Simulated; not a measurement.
# Rb3O8: a single point and what it writes

The system is Rb3O8, a cell made from a known one by a point change. Wanted, at the geometry given: its forces, its levels, and how its atoms share the electrons.

Program: an electronic-structure code. Level of theory: DFT, PBE, no spin polarisation, plane waves, PAW. These are calculated values, not measurements.

**1. The cell**

Cell: a = 6.436 Å, b = 6.455 Å, c = 6.459 Å, α = 113.46°, β = 113.11°, γ = 102.06°. First neighbours, in Å of the first eight atoms: O1: 1 O at 1.75, 1 Rb at 2.54; O2: 1 O at 1.57; O3: 1 O at 1.43; O4: 1 O at 1.52; Rb5: 5 O at 2.54 to 2.76; O6: 1 O at 1.75; O7: 1 O at 1.57; O8: 1 O at 1.43.

Its coordinates follow in the input file.

The cell carries a charge of -2 e on a uniform background.

The run starts from a saved solution of this cell (checkpoint.read), perhaps found on another mesh.

**2. The calculation**

Input file input.yaml:

```yaml
crystal:
  lattice:
    - [-3.535171, 3.542893, 4.046371]
    - [3.54011, -3.554806, 4.061114]
    - [3.544362, 3.563997, -4.056793]
  atoms:
    - { symbol: O, position: [0.354798, 0.375952, 0.251721] }
    - { symbol: O, position: [0.678094, 0.92564, 0.019856] }
    - { symbol: O, position: [0.069125, 0.077173, 0.748869] }
    - { symbol: O, position: [0.940835, 0.661943, 0.038086] }
    - { symbol: Rb, position: [0.493454, 0.481217, 0.973732] }
    - { symbol: O, position: [0.222684, 0.231316, 0.377683] }
    - { symbol: O, position: [0.714643, 0.161264, 0.995669] }
    - { symbol: O, position: [0.836325, 0.856769, 0.552258] }
    - { symbol: O, position: [0.170638, 0.746971, 0.024096] }
    - { symbol: Rb, position: [0.771975, 0.260242, 0.487599] }
    - { symbol: Rb, position: [0.289725, 0.773572, 0.506932] }
kpoints:
  mp_grid: { grid: [4, 4, 4], shift: [0.5, 0.5, 0.0] }
magnetization:
  spin_polarized: false
scf:
  occupations: { method: fermi_dirac }
  lower_state_search: "off"
  max_iter: 200
hamiltonian:
  pseudopotentials: { kind: paw }
  xc: pbe
total_charge: -2
basis:
  ecutwfc: 420
  fft_grid_basis: typed
output:
  forces: true
  stress: true
  eigenvalues: true
  bader: true
  populations: true
  elf: true
  write_potential: true
  volumetric_format: npy
  dos:
    e_range: [-12, 8]
    de: 0.05
    projected: { site_lists: { O: [O], Rb: [Rb] } }
checkpoint:
  read: saved_state
```

The log of the run:

```text
Warning: checkpoint.read: basis.xc_grid differs: saved 1, current 2 (points along each axis for each point of the dense box; where the key is left out runs that use forces, runs that use the stress, dielectric runs by a finite field, finite-displacement phonons, runs of phonons.displacement_patterns under a GGA or a meta-GGA, phonons by method: dfpt, dielectric runs by the response, runs on support functions, runs on PAW files under a meta-GGA or a hybrid on one, runs at kind: all_electron or under a hybrid on a GGA, runs under a text's formulas of a gradient, and runs on PAW files that evaluate rPW86 or Becke's exchange or LYP's correlation can take a finer level, which can go by the root key accuracy; a number is taken as typed: the saved number, typed, holds this deck to the state's level, where the deck is accepted there); the SCF iterates at this deck's level from the saved density; a trajectory continued from that state goes on on another energy surface; basis.xc_grid: 1, typed and accepted, keeps it on the saved one
Warning: RAYON_NUM_THREADS=2 ignored (pool sized by the plan → 2); use --threads N
Engine: dft, aarch64-unknown-linux-gnu
Pseudopotentials: kind: paw
Pseudopotential: O, paw, valence charge 6, recommended cutoff 420 eV (normal), O.paw
Pseudopotential: Rb, paw, valence charge 9, recommended cutoff 420 eV (normal), Rb.paw
Functional definition: PBE
  parameter kappa = 0.804
  parameter beta = 0.06672455060314922
  exchange = pbe_x(kappa = kappa, mu = beta*pi^2/3)
  correlation = pbe_c(beta = beta)
Crystal: 11 atoms, lattice volume = 204.099 Å³
Basis set: ecut = 420 eV, 3967 PW (Γ), exchange–correlation on 90×90×90 points (8 copies of the dense FFT grid, shifted against one another)
Bands: 50, of which v1, the nominal top of the filled ones, is band 39 counted from 1 (38 counted from 0)
Symmetry: 1 space group operations
Space group: P1 (ITA 1), of the structure as read, at distance tolerance 5.9e-5 Å
k-points: 32 of 64 (time reversal used)
Non-local potential: O, projectors of the file, l = 0: 2, l = 1: 2, l = 2: 1
Non-local potential: Rb, projectors of the file, l = 0: 3, l = 1: 2, l = 2: 2
PAW form: soft (Blöchl's): semilocal exchange-correlation on the pseudo side does not see the compensation charge
PAW one-centre angular grid: O, 110 points (default); XC on 64 Gauss nodes
PAW one-centre angular grid: Rb, 110 points (default); XC on 64 Gauss nodes
Initial density: read from a saved state, or passed on in memory by an earlier SCF of this step, an earlier step, the calling program or the single point that the run made first
Initial wavefunctions: pseudopotential atomic-orbital guess
Functional: x = pbe(κ = 0.804, μ = 0.2195149727645171), c = pbe(β = 0.06672455060314922)
iter 1 solved again at ethr=2.18e-6 eV; its pass at ethr=3.10e-3 eV (dr2=1.68e-3 eV) is discarded
SCF iter   1: F=—  HF=-14317.602681 eV  |F-HF|=—  |Δ(HF+E_count)|=         —  Δρ=2.68e-3  dr2=1.41e-3  ethr=2.18e-6  ⟨swp⟩=3.0  Hψ=11235  notcnv=0
preconditioner: auto → LDOS  [metal: Δε(μ)=0.001 eV  Ē_g=12.532 eV  σ=0.100 eV  W_gap=0.00  n_scr=42 (ndim 8)  ℏωp=21.9 eV  f_vac=0.052  D(μ)=13.65/eV (n_scr^D=144)  β→1.0]
SCF iter   2: F=—  HF=-14317.645446 eV  |F-HF|=—  |Δ(HF+E_count)|=   4.28e-2  Δρ=4.92e-4  dr2=1.53e-4  ethr=1.83e-6  ⟨swp⟩=2.0  Hψ=3130  notcnv=0
SCF iter   3: F=—  HF=-14317.645441 eV  |F-HF|=—  |Δ(HF+E_count)|=   4.75e-6  Δρ=2.89e-4  dr2=6.35e-5  ethr=1.99e-7  ⟨swp⟩=2.0  Hψ=2720  notcnv=0
SCF iter   4: F=—  HF=-14317.645590 eV  |F-HF|=—  |Δ(HF+E_count)|=   1.48e-4  Δρ=1.15e-4  dr2=1.76e-5  ethr=8.24e-8  ⟨swp⟩=1.0  Hψ=1600  notcnv=0
SCF iter   5: F=—  HF=-14317.645589 eV  |F-HF|=—  |Δ(HF+E_count)|=   7.69e-7  Δρ=6.52e-5  dr2=7.52e-6  ethr=2.29e-8  ⟨swp⟩=1.0  Hψ=1600  notcnv=0
SCF iter   6: F=—  HF=-14317.645589 eV  |F-HF|=—  |Δ(HF+E_count)|=   2.80e-7  Δρ=3.47e-5  dr2=2.73e-6  ethr=9.76e-9  ⟨swp⟩=1.0  Hψ=1600  notcnv=0
SCF iter   7: F=—  HF=-14317.645588 eV  |F-HF|=—  |Δ(HF+E_count)|=   2.04e-7  Δρ=1.80e-5  dr2=5.47e-7  ethr=3.54e-9  ⟨swp⟩=1.0  Hψ=1600  notcnv=0
SCF iter   8: F=—  HF=-14317.645588 eV  |F-HF|=—  |Δ(HF+E_count)|=   4.61e-8  Δρ=9.97e-6  dr2=1.82e-7  ethr=7.10e-10  ⟨swp⟩=1.0  Hψ=1600  notcnv=0
SCF iter   9: F=—  HF=-14317.645588 eV  |F-HF|=—  |Δ(HF+E_count)|=  1.18e-10  Δρ=6.99e-6  dr2=1.08e-7  ethr=1.30e-10  ⟨swp⟩=8.1  Hψ=9616  notcnv=0
SCF iter  10: F=-14317.645588 eV  HF=-14317.645588 eV  |F-HF|=3.10e-8  |Δ(HF+E_count)|=   8.04e-9  Δρ=4.19e-6  dr2=3.79e-8  ethr=1.30e-10  ⟨swp⟩=8.0  Hψ=9142  notcnv=0
SCF 1 converged in 10 iterations: F = -14317.645588 eV  dr2 = 3.79e-8
SCF converged after 10 iterations
Free energy (F): -14317.645588 eV
Harris-Foulkes:  -14317.645588 eV  (|F-HF|=3.10e-8)
Internal energy: -14317.209372 eV  (E = F + TS)
E sigma→0 (E₀):  -14317.427480 eV
Entropy (-TS):   -0.436216 eV (-39.656 meV/atom)
Fermi energy:    3.420020 eV
--- Per-component energies (eV) ---
  E_band       = -448.822489
  E_kinetic    = 1965.539234
  E_local      = -4844.970111  (includes V_loc(G=0)·N_el)
  E_nonlocal   = 910.968453
  E_hartree    = 1538.867267
  E_xc         = -988.973717
  E_vxc        = -1171.930449  (∫ρ·V_xc dr)
  E_paw        = -9109.972148  (= ΣΔE_a)
  E_vpaw       = -386.183819  (= ΣTr[D̂ρ^β])
  E_aug_tail   = 0.018481  (compensation charges beyond the density's cutoff)
  E_ewald      = -3788.686831
  E_smearing   = -0.436216  (= −TS)
  E_closure    = 0.000000  (closes the sum)
  E_deformation_potential = -21.920788  (in the stress; not in F)
  Σ components = -14317.645588   (vs F -14317.645588, Δ=0.00e0)
--- Forces (eV/Å), atoms counted from 1 ---
  atom   1  O      0.92299237     1.56599469    -3.85599808
  atom   2  O      1.17173991    -2.10915407     2.53592404
  atom   3  O     -1.46307241    -1.47459824    -1.54097904
  atom   4  O     -1.68865008     0.67993792     2.97246654
  atom   5  Rb     0.05106190    -0.12758447     0.22722541
  atom   6  O     -0.21975538    -0.43837433     3.95094822
  atom   7  O     -1.10705232     1.58217787    -2.76665176
  atom   8  O      0.85356612     1.13645958     1.69218994
  atom   9  O      0.83054987    -0.82607939    -3.05463011
  atom  10  Rb     0.44481569    -0.14224383     0.00365685
  atom  11  Rb     0.20388387     0.15372841    -0.16408854
  max |Σ_I F_I| component: 2.64e-4 eV/Å
--- Stress (GPa, compression-positive) ---
       -5.134115       0.856328       0.515791
        0.856327      -5.972692       0.964339
        0.515792       0.964339     -15.038590
  P = ⅓ Tr σ = -8.7151 GPa (-87.151 kbar)
--- Band table (eV; the first three rows and the last of 32) ---
  k-point 0: bands = ["-22.8036", "-22.6812", "-22.4566", "-17.9979", "-16.7902", "-16.1839", "-14.5461", "-11.5792", "-11.2737", "-11.1298", "-10.9400", "-7.0533", "-7.0106", "-6.9631", "-6.8879", "-6.7144", "-6.7016", "-6.6236", "-6.4789", "-6.4652", "-2.3044", "-1.8419", "-1.3570", "-0.9431", "-0.7368", "-0.5315", "-0.3029", "-0.1116", "0.2930", "0.3948", "1.2183", "1.2643", "2.8233", "2.8798", "2.9800", "3.0367", "3.1247", "3.2977", "3.4607", "3.5566", "5.3335", "6.7426", "7.1899", "7.6919", "8.5964", "9.6962", "10.1636", "10.3240", "10.6416", "10.7546"]
  k-point 1: bands = ["-22.7956", "-22.6860", "-22.4589", "-18.0010", "-16.7988", "-16.1793", "-14.5562", "-11.5851", "-11.2647", "-11.1280", "-10.8827", "-7.0656", "-7.0232", "-6.8900", "-6.8354", "-6.7651", "-6.7436", "-6.6505", "-6.4954", "-6.4883", "-2.2619", "-1.8509", "-1.3649", "-0.9196", "-0.7850", "-0.5270", "-0.2777", "-0.1316", "0.1471", "0.4541", "1.2514", "1.2855", "2.8109", "2.8516", "2.9163", "3.0727", "3.1233", "3.3035", "3.3655", "3.5757", "5.2967", "6.7968", "7.2611", "7.9350", "8.6334", "9.6284", "10.0094", "10.5632", "10.7336", "10.9334"]
  k-point 2: bands = ["-22.7961", "-22.6856", "-22.4589", "-17.9986", "-16.7990", "-16.1794", "-14.5637", "-11.5579", "-11.2618", "-11.1256", "-10.9221", "-7.0341", "-7.0096", "-6.8974", "-6.8048", "-6.7830", "-6.7235", "-6.6540", "-6.5238", "-6.4928", "-2.3152", "-1.8307", "-1.3652", "-0.9450", "-0.8030", "-0.4983", "-0.2421", "-0.1214", "0.1835", "0.4412", "1.1926", "1.2517", "2.7872", "2.8574", "2.9178", "3.0349", "3.1294", "3.2853", "3.4418", "3.5884", "5.2717", "6.7865", "7.2419", "8.1552", "8.5904", "9.6714", "9.9729", "10.5387", "10.6698", "10.9654"]
  k-point 31: bands = ["-22.7997", "-22.6831", "-22.4578", "-17.9978", "-16.7963", "-16.1836", "-14.5569", "-11.5438", "-11.3315", "-11.0389", "-10.9690", "-7.0581", "-7.0297", "-6.9195", "-6.7970", "-6.7470", "-6.7115", "-6.6404", "-6.5268", "-6.4810", "-2.3284", "-1.7349", "-1.4488", "-0.9835", "-0.7930", "-0.4956", "-0.2327", "-0.1054", "0.2860", "0.4093", "1.1609", "1.1814", "2.7994", "2.8424", "3.0099", "3.0334", "3.1588", "3.2570", "3.4721", "3.5308", "5.3113", "6.7608", "7.1558", "8.1887", "8.5785", "9.6475", "10.1790", "10.4061", "10.6721", "10.9286"]
--- Löwdin populations: 11 sites ---
  site symbol       q [e]
     0      O      6.5863
     1      O      6.4970
     2      O      6.3923
     3      O      6.4672
     4     Rb      8.1758
     5      O      6.5546
     6      O      6.5398
     7      O      6.4431
     8      O      6.4761
     9     Rb      8.1975
    10     Rb      8.1974
  spilling = 0.006141 (of n_electrons = 77.000000)
--- Bader charges: 11 sites ---
  site symbol  charge [e]  shift [e]
     0      O     -0.6257     0.0001
     1      O     -0.5428     0.0001
     2      O     -0.4479     0.0000
     3      O     -0.5204     0.0002
     4     Rb      0.8127     0.0000
     5      O     -0.6142     0.0001
     6      O     -0.5977     0.0001
     7      O     -0.5187     0.0000
     8      O     -0.5402     0.0002
     9     Rb      0.8000     0.0000
    10     Rb      0.7951     0.0000
  estimated error of the sums over rays = 2.4e-4 e
```

Run time: 56 s. Hardware: 2 threads of an Arm CPU, shared host; peak memory 0.55 GiB.

**3. Forces**

The largest forces, with each atom's nearest neighbour:

| atom | force (eV/Å) | nearest | distance (Å) | direction |
| --- | --- | --- | --- | --- |
| O1 | 4.263 | O6 | 1.75 | towards it |
| O6 | 3.981 | O1 | 1.75 | towards it |
| O2 | 3.500 | O7 | 1.57 | towards it |
| O4 | 3.486 | O9 | 1.52 | towards it |
| O7 | 3.374 | O2 | 1.57 | towards it |
| O9 | 3.272 | O4 | 1.52 | towards it |
| O3 | 2.586 | O8 | 1.43 | towards it |
| O8 | 2.210 | O3 | 1.43 | towards it |

**4. Total and projected density of states**

Counts of states in windows (eV from the Fermi level; tetrahedra), total and projected:

| from | to | total | O p |
| --- | --- | --- | --- |
| -4.5 | -4.0 | 4.00 | 3.86 |
| -4.0 | -3.5 | 5.12 | 4.88 |
| -3.5 | -3.0 | 3.00 | 2.87 |
| -3.0 | -2.5 | 1.89 | 1.81 |
| -2.5 | -2.0 | 3.99 | 3.86 |
| -2.0 | -1.5 | 0.00 | 0.00 |
| -1.5 | -1.0 | 0.00 | 0.00 |
| -1.0 | -0.5 | 3.88 | 3.73 |
| -0.5 | 0.0 | 8.68 | 8.48 |
| 0.0 | 0.5 | 3.45 | 3.38 |
| 0.5 | 1.0 | 0.00 | 0.00 |
| 1.0 | 1.5 | 0.00 | 0.00 |
| 1.5 | 2.0 | 2.00 | 1.80 |
| 2.0 | 2.5 | 0.00 | 0.00 |
| 2.5 | 3.0 | 0.00 | 0.00 |
| 3.0 | 3.5 | 2.00 | 1.61 |

**5. How the electrons are shared**

By element, from the tables in the log (a charge is positive for electrons lost):

| element | atoms | Bader charge (e) | Bader volume (Å³) | Löwdin charge (e) |
| --- | --- | --- | --- | --- |
| O | 8 | -0.63 to -0.45 | 15.0 to 18.3 | -0.59 to -0.39 |
| Rb | 3 | +0.80 to +0.81 | 22.5 to 25.2 | +0.80 to +0.82 |

The Löwdin projection spills 0.6 % of the electrons and depends on the orbitals chosen; where it disagrees with Bader's partition, neither is an observable.

**6. Maps of the fields**

Maps in the plane spanned by a and c at height 0.231 along b (axes of the input's cell), one cell: a runs left to right (20 points from zero), c bottom to top (20 points), 113° apart. These are the smooth PAW fields, not the true ones near the nuclei.

Valence density. Ten steps from '0' (0.01 e/Å³) to '9' (7.33 e/Å³), finer at the low end (step k begins (100^(k/10) - 1)/99 of the way up):
```
01122211111235664200
02333211111123332000
13443212211111110000
23443212110000000001
23332111100000000001
12211010000000011111
11100000000000134432
10000111100002456653
10001232110024677753
10124554210136766753
01247875310246767642
02479985211256777531
12589964211246665310
13578643211134432100
12455443311112221110
01223444310001123211
00123454210012355421
00023443100013677531
00012221000135898521
00112211000136886410
```

ELF. Ten even steps from '0' (0.01) to '9' (0.90):
```
01221000000168888610
15664100110046775200
58874101320013431000
68973002310001000001
48861001100000000000
14520000000000013210
00100000000001578851
00000011110016999995
10002467630059987997
00146899720189823897
00578899710399505994
04896598400499879960
17995584100389999610
17997742110168862000
05876435530012100000
01322478850000025520
00014789730003799861
00026887400048999972
00013432000179989971
00000000000179889850
```

Atoms within 0.2 Å of the plane, in fractions of a and c: O at (0.22, 0.38), Rb at (0.77, 0.49).

Scans along the contacts give these minima of the density:

| contact | length (Å) | minimum at (fraction) | density (e/Å³) | ELF |
| --- | --- | --- | --- | --- |
| O3–O8 | 1.435 | 0.50 | 1.990 | 0.71 |
| Rb5–O1 | 2.541 | 0.55 | 0.203 | 0.06 |

**7. Results**

| quantity | value |
| --- | --- |
| largest force | 4.263 eV/Å on O1 |
| character | metal |
| density of states, mean within 0.25 eV of the Fermi level | 14 per eV per cell |
| Bader charges | O -0.63 to -0.45, Rb +0.80 to +0.81 e |

What this shows: Bands cross the Fermi level: a metal; within 0.25 eV of the Fermi level the density of states averages 14 per eV per cell, mostly O p (98 %). Forces reach 4.3 eV/Å, so the geometry is far from rest and the levels are not those of the relaxed cell. Rb loses most charge (+0.80 e on average) and O gains most (-0.55 e). With forces up to 4.26 eV/Å (on O1), a relaxation would move the atoms. The geometry is far from any minimum; its shortest contact is 1.43 Å.

Keep in mind: an odd count of electrons without spin polarisation forces a partly filled band; many states at the Fermi level without spin polarisation, so a magnetic state may lie lower; the k mesh is coarse if the cell is a metal; charged cell with a uniform background.
